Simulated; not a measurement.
**C2H8AlBr: two geometries relaxed**

Are the two ends of the reaction (ligand exchange) separate minima, and which lies lower? Each is relaxed from a guess. Meant to form: Al1–Br11, H12–H2; to break: Al1–H2, H12–Br11. The start is a guess near the saddle point, from which both ends are pulled out.

Program: an electronic-structure code. Level of theory: RKS BLYP-D4/def2-SVP. These are calculated values, not measurements.

## 1. The starting structure

Bond lengths: Al1–C3 1.970 Å, C3–H4 1.110 Å, C3–H5 1.110 Å, C3–H6 1.110 Å, Al1–C7 1.970 Å, C7–H8 1.110 Å, C7–H9 1.110 Å, C7–H10 1.110 Å, Al1–Br11 2.710 Å. Angles (14 of 15 angles, heavy atoms first): C3–Al1–C7 120.0°, C3–Al1–Br11 96.8°, C7–Al1–Br11 101.3°, Al1–C3–H4 109.5°, Al1–C3–H5 109.5°, Al1–C3–H6 109.5°, Al1–C7–H8 109.5°, Al1–C7–H9 109.5°, Al1–C7–H10 109.5°, H4–C3–H5 109.4°, H4–C3–H6 109.4°, H5–C3–H6 109.4°, H8–C7–H9 109.4°, H8–C7–H10 109.4°.

Structure file:

```xyz
12

Al    0.0000    0.0000    0.0000
H     0.0000    0.0000    1.9100
C     1.7060    0.0000   -0.9850
H     2.0356   -1.0462   -1.1552
H     1.5695    0.5080   -1.9624
H     2.4756    0.5381   -0.3932
C    -1.7060    0.0000   -0.9850
H    -2.2662   -0.9305   -0.7558
H    -2.3102    0.8797   -0.6796
H    -1.5043    0.0508   -2.0753
Br    0.1215    2.5689    0.8545
H     0.0455    0.9622    2.0002
```

## 2. A restrained relaxation towards end A

Springs on the bonds that form and break draw the guess towards this end; the thresholds are loose.

File input.yaml:

```yaml
crystal:
  periodic: [false, false, false]
  atoms:
    - { symbol: Al, position_ang: [0.0, 0.0, 0.0] }
    - { symbol: H, position_ang: [0.0, 0.0, 1.91] }
    - { symbol: C, position_ang: [1.706, 0.0, -0.985] }
    - { symbol: H, position_ang: [2.0356, -1.0462, -1.1552] }
    - { symbol: H, position_ang: [1.5695, 0.508, -1.9624] }
    - { symbol: H, position_ang: [2.4756, 0.5381, -0.3932] }
    - { symbol: C, position_ang: [-1.706, 0.0, -0.985] }
    - { symbol: H, position_ang: [-2.2662, -0.9305, -0.7558] }
    - { symbol: H, position_ang: [-2.3102, 0.8797, -0.6796] }
    - { symbol: H, position_ang: [-1.5043, 0.0508, -2.0753] }
    - { symbol: Br, position_ang: [0.1215, 2.5689, 0.8545] }
    - { symbol: H, position_ang: [0.0455, 0.9622, 2.0002] }
basis:
  gaussian: { orbitals: def2-SVP }
hamiltonian:
  xc: blyp
  dispersion: d4
relax:
  f_tol: 0.15
  max_steps: 25
  restrain:
    - { distance: [0, 10], at: 3.61, k: 30.0 }
    - { distance: [11, 1], at: 1.86, k: 30.0 }
    - { distance: [0, 1], at: 1.56, k: 30.0 }
    - { distance: [11, 10], at: 1.55, k: 30.0 }
output:
  orbitals: {}
```

Run with:

```console
dft run input.yaml --threads 4 --pin off --max-ram 5120MiB --backend cpu --events-out ev --progress --plain --runs-dir out
```

Output (excerpt; [...] marks lines left out):

```text
Warning: RAYON_NUM_THREADS=4 ignored (pool sized by the plan → 4); use --threads N
[...]
Functional definition: BLYP
[...]
1318 factors; their error is unknown
[...]
mean field -78834.45121338 eV, -2897.1126461814 hartree, gradient 2.4e-5 eV, S^2 0.000000; 0 other end points of the search recorded, 0 dependent functions left out
[...]
reference -78834.45157953 eV, -2897.1126596374 hartree; 34, 34 occupied and 84, 84 virtual orbitals, 1318 factors
relax step   1: F+E_penalty+E_count = -78834.96287111 eV  Δ(F+E_penalty+E_count) = +0.000e0 eV  max|allowed force component| = 2.238e0 eV/Å  E_restraint = 28.64273986 eV  max|allowed force component, restraints' pulls added| = 3.628e1 eV/Å  Δτ_max = 0.0000 Å  (28 SCF iters, accepted)
[...]
relax step   6: F+E_penalty+E_count = -78835.03801943 eV  Δ(F+E_penalty+E_count) = -5.361e-2 eV  max|allowed force component| = 1.101e0 eV/Å  E_restraint = 0.01694479 eV  max|allowed force component, restraints' pulls added| = 2.831e-1 eV/Å  Δτ_max = 0.2000 Å  (27 SCF iters, accepted)
[...]
relax step   7: F+E_penalty+E_count = -78835.06149024 eV  Δ(F+E_penalty+E_count) = -2.347e-2 eV  max|allowed force component| = 1.037e0 eV/Å  E_restraint = 0.02137261 eV  max|allowed force component, restraints' pulls added| = 4.725e-2 eV/Å  Δτ_max = 0.0903 Å  (29 SCF iters, accepted)
  distance Al 0 - Br 10 = 3.6059 Å
  distance H 11 - H 1 = 1.8575 Å
  distance Al 0 - H 1 = 1.5786 Å
  distance H 11 - Br 10 = 1.5175 Å
1318 factors; their error is unknown
[...]
mean field -78834.64682571 eV, -2897.1198348022 hartree, gradient 2.4e-5 eV, S^2 0.000000; 1 other end points of the search recorded, 0 dependent functions left out
[...]
reference -78834.64720286 eV, -2897.1198486620 hartree; 34, 34 occupied and 84, 84 virtual orbitals, 1318 factors
Total energy: -78835.06186739 eV, -2897.1350873023 hartree
Atom 0 at     0.030635    -0.141368    -0.096480 Å, force     0.043737     0.118738    -0.476493 eV/Å
Atom 1 at     0.034299    -0.221336     1.480088 Å, force    -0.017685     0.058648     0.554051 eV/Å
Atom 2 at     1.773995    -0.120257    -1.015256 Å, force     0.008737     0.029495    -0.006047 eV/Å
Atom 3 at     2.118977    -1.145708    -1.279102 Å, force    -0.036872     0.005761     0.019141 eV/Å
Atom 4 at     1.723516     0.451451    -1.966501 Å, force     0.011922    -0.011802    -0.000068 eV/Å
Atom 5 at     2.569335     0.331648    -0.385128 Å, force    -0.017287    -0.010893    -0.014729 eV/Å
Atom 6 at    -1.724072    -0.088663    -0.985049 Å, force    -0.025346     0.003368    -0.018715 eV/Å
Atom 7 at    -2.377091    -0.941290    -0.696361 Å, force     0.028914     0.004049     0.018847 eV/Å
Atom 8 at    -2.259382     0.832323    -0.663124 Å, force    -0.014318    -0.007918    -0.017131 eV/Å
Atom 9 at    -1.662195    -0.070455    -2.092816 Å, force     0.007908     0.007732     0.009686 eV/Å
Atom 10 at    -0.034037     3.060456     1.560793 Å, force     0.004518    -1.037354     0.173956 eV/Å
Atom 11 at    -0.026981     1.584199     1.912136 Å, force     0.005771     0.840177    -0.242498 eV/Å
Dipole moment:     0.000783    -0.239946    -0.122676 e Å
```

Run time: 10 s. Hardware: 4 threads of Arm Neoverse V2, shared host; peak memory 0.17 GiB.

The steps of the relaxation:

```
step  energy from step 1 (eV)  largest force component (eV/Å)
   1                   0.0000                          2.2375
   2                   0.3806                          1.8294
   3                   0.3604                          1.9205
   4                   0.2268                          2.0262
   5                  -0.0215                          1.2344
   6                  -0.0751                          1.1008
   7                  -0.0986                          1.0374
```

Step 1 is the start. Energies and forces in the table leave out the springs, which the log lists apart; the run stops on the force with the springs' pull added.

After: Bond lengths: Al1–H2 1.579 Å, Al1–C3 1.971 Å, C3–H4 1.114 Å, C3–H5 1.111 Å, C3–H6 1.111 Å, Al1–C7 1.968 Å, C7–H8 1.112 Å, C7–H9 1.113 Å, C7–H10 1.110 Å, Br11–H12 1.518 Å. Angles (14 of 15 angles, heavy atoms first): C3–Al1–C7 125.3°, H2–Al1–C3 117.7°, H2–Al1–C7 117.0°, Al1–C3–H4 112.0°, Al1–C3–H5 111.4°, Al1–C3–H6 111.9°, Al1–C7–H8 112.7°, Al1–C7–H9 108.7°, Al1–C7–H10 113.7°, H4–C3–H5 106.6°, H4–C3–H6 106.7°, H5–C3–H6 108.0°, H8–C7–H9 106.1°, H8–C7–H10 107.7°.

Pairs that crossed the distance rule for bonds on the way: came closer Al1–H2, Br11–H12; moved apart Al1–Br11.

## 3. Relaxing end A

It starts where the restrained run ended.

File input.yaml:

```yaml
crystal:
  periodic: [false, false, false]
  atoms:
    - { symbol: Al, position_ang: [0.030635, -0.141368, -0.09648] }
    - { symbol: H, position_ang: [0.034299, -0.221336, 1.480088] }
    - { symbol: C, position_ang: [1.773995, -0.120257, -1.015256] }
    - { symbol: H, position_ang: [2.118977, -1.145708, -1.279102] }
    - { symbol: H, position_ang: [1.723516, 0.451451, -1.966501] }
    - { symbol: H, position_ang: [2.569335, 0.331648, -0.385128] }
    - { symbol: C, position_ang: [-1.724072, -0.088663, -0.985049] }
    - { symbol: H, position_ang: [-2.377091, -0.94129, -0.696361] }
    - { symbol: H, position_ang: [-2.259382, 0.832323, -0.663124] }
    - { symbol: H, position_ang: [-1.662195, -0.070455, -2.092816] }
    - { symbol: Br, position_ang: [-0.034037, 3.060456, 1.560793] }
    - { symbol: H, position_ang: [-0.026981, 1.584199, 1.912136] }
basis:
  gaussian: { orbitals: def2-SVP }
hamiltonian:
  xc: blyp
  dispersion: d4
relax:
  f_tol: 0.03
  max_steps: 50
output:
  orbitals: {}
```

Run with:

```console
dft run input.yaml --threads 4 --pin off --max-ram 5120MiB --backend cpu --events-out ev --progress --plain --runs-dir out
```

Output (excerpt; [...] marks lines left out):

```text
Warning: RAYON_NUM_THREADS=4 ignored (pool sized by the plan → 4); use --threads N
[...]
[... 1 set-up line as earlier in the session ...]
[...]
1318 factors; their error is unknown
[...]
mean field -78834.64681313 eV, -2897.1198343399 hartree, gradient 3.5e-5 eV, S^2 0.000000; 0 other end points of the search recorded, 0 dependent functions left out
[...]
reference -78834.64719014 eV, -2897.1198481945 hartree; 34, 34 occupied and 84, 84 virtual orbitals, 1318 factors
relax step   1: F+E_penalty+E_count = -78835.06147765 eV  Δ(F+E_penalty+E_count) = +0.000e0 eV  max|allowed force component| = 1.037e0 eV/Å  Δτ_max = 0.0000 Å  (27 SCF iters, accepted)
[...]
relax step   4: F+E_penalty+E_count = -78835.16303649 eV  Δ(F+E_penalty+E_count) = -2.309e-2 eV  max|allowed force component| = 3.068e-1 eV/Å  Δτ_max = 0.1942 Å  (27 SCF iters, accepted)
[...]
relax step   7: F+E_penalty+E_count = -78835.38480863 eV  Δ(F+E_penalty+E_count) = -1.418e-1 eV  max|allowed force component| = 2.343e0 eV/Å  Δτ_max = 0.1948 Å  (34 SCF iters, accepted)
[...]
relax step  10: F+E_penalty+E_count = -78836.35666059 eV  Δ(F+E_penalty+E_count) = -2.668e-1 eV  max|allowed force component| = 5.351e-1 eV/Å  Δτ_max = 0.1540 Å  (28 SCF iters, accepted)
[...]
relax step  12: F+E_penalty+E_count = -78836.47831698 eV  Δ(F+E_penalty+E_count) = -4.235e-2 eV  max|allowed force component| = 3.804e-1 eV/Å  Δτ_max = 0.1437 Å  (29 SCF iters, accepted)
[...]
relax step  13: F+E_penalty+E_count = -78836.49694833 eV  Δ(F+E_penalty+E_count) = -1.863e-2 eV  max|allowed force component| = 3.999e-1 eV/Å  Δτ_max = 0.2000 Å  (27 SCF iters, accepted)
[...]
1318 factors; their error is unknown
```

## 4. The output, continued: end point A relaxed

Output, continued (excerpt; [...] marks lines left out):

```text
mean field -78835.98941642 eV, -2897.1691741005 hartree, gradient 1.8e-5 eV, S^2 0.000000; 0 other end points of the search recorded, 0 dependent functions left out
[...]
reference -78835.98977385 eV, -2897.1691872357 hartree; 34, 34 occupied and 84, 84 virtual orbitals, 1318 factors
relax step  14: F+E_penalty+E_count = -78836.46084400 eV  Δ(F+E_penalty+E_count) = +3.610e-2 eV  max|allowed force component| = 4.424e-1 eV/Å  Δτ_max = 0.1531 Å  (27 SCF iters, rejected (line search))
[...]
relax step  20: F+E_penalty+E_count = -78836.51117833 eV  Δ(F+E_penalty+E_count) = -1.691e-4 eV  max|allowed force component| = 4.168e-2 eV/Å  Δτ_max = 0.0436 Å  (29 SCF iters, accepted)
[...]
relax step  21: F+E_penalty+E_count = -78836.51129994 eV  Δ(F+E_penalty+E_count) = -1.216e-4 eV  max|allowed force component| = 2.508e-2 eV/Å  Δτ_max = 0.0070 Å  (22 SCF iters, accepted)
[...]
Atom 2 at     1.757298     0.035529    -0.884305 Å, force     0.007258    -0.004597     0.004645 eV/Å
Atom 3 at     1.699413    -1.073752    -0.875317 Å, force     0.001102     0.010473    -0.001008 eV/Å
Atom 4 at     2.101493     0.335179    -1.898934 Å, force    -0.003837    -0.003690     0.007402 eV/Å
Atom 5 at     2.547202     0.351545    -0.172092 Å, force    -0.005795    -0.003681    -0.008502 eV/Å
Atom 6 at    -1.732141     0.110482    -0.906379 Å, force    -0.014052    -0.008749    -0.012099 eV/Å
Atom 7 at    -1.739561    -0.996945    -0.813347 Å, force    -0.001796     0.021004    -0.001045 eV/Å
Atom 8 at    -2.535085     0.523253    -0.261438 Å, force     0.012075    -0.009670    -0.011970 eV/Å
Atom 9 at    -2.007708     0.347119    -1.958665 Å, force     0.004346    -0.004159     0.025084 eV/Å
Atom 10 at     0.072953     3.045483     0.299724 Å, force    -0.000104    -0.002702    -0.000707 eV/Å
Atom 11 at    -0.002926     0.359980     1.971236 Å, force    -0.000495    -0.013350    -0.004072 eV/Å
Dipole moment:    -0.009969    -0.444739    -0.023487 e Å
```

Wall time 28 s (4 threads of Arm Neoverse V2, shared host); peak memory 0.17 GiB.

Relaxation path:

| step | energy from step 1 (eV) | largest force component (eV/Å) |
| --- | --- | --- |
| 1 | 0.0000 | 1.0373 |
| 2 | -0.0673 | 0.2473 |
| 3 | -0.0785 | 0.3095 |
| 4 | -0.1016 | 0.3068 |
| 5 | -0.1283 | 0.3033 |
| 6 | -0.1816 | 1.0582 |
| 7 | -0.3233 | 2.3429 |
| 8 | -0.8395 | 0.8829 |
| 9 | -1.0284 | 3.6531 |
| 10 | -1.2952 | 0.5351 |
| 11 | -1.3745 | 0.5555 |
| 12 | -1.4168 | 0.3804 |
| 13 | -1.4355 | 0.3999 |
| 14x | -1.3994 | 0.4424 |
| 15 | -1.4475 | 0.0405 |
| 16 | -1.4478 | 0.0881 |
| 17 | -1.4491 | 0.0410 |
| 18 | -1.4493 | 0.0079 |
| 19 | -1.4495 | 0.0296 |
| 20 | -1.4497 | 0.0417 |
| 21 | -1.4498 | 0.0251 |

Step 1 is the start. 1 step was tried and not accepted (14; marked x where the table lists them).

After: Bond lengths: Al1–C3 1.963 Å, C3–H4 1.111 Å, C3–H5 1.113 Å, C3–H6 1.110 Å, Al1–C7 1.963 Å, C7–H8 1.111 Å, C7–H9 1.110 Å, C7–H10 1.113 Å, Al1–Br11 2.311 Å. Angles (14 of 15 angles, heavy atoms first): C3–Al1–C7 125.5°, C3–Al1–Br11 116.9°, C7–Al1–Br11 117.1°, Al1–C3–H4 112.2°, Al1–C3–H5 110.1°, Al1–C3–H6 112.1°, Al1–C7–H8 112.0°, Al1–C7–H9 112.3°, Al1–C7–H10 110.0°, H4–C3–H5 107.0°, H4–C3–H6 108.4°, H5–C3–H6 106.8°, H8–C7–H9 108.5°, H8–C7–H10 106.8°.

Pairs that crossed the distance rule for bonds on the way: came closer Al1–Br11, H2–H12; moved apart Al1–H2, Br11–H12.

(Part 1 of 2 ends here.)
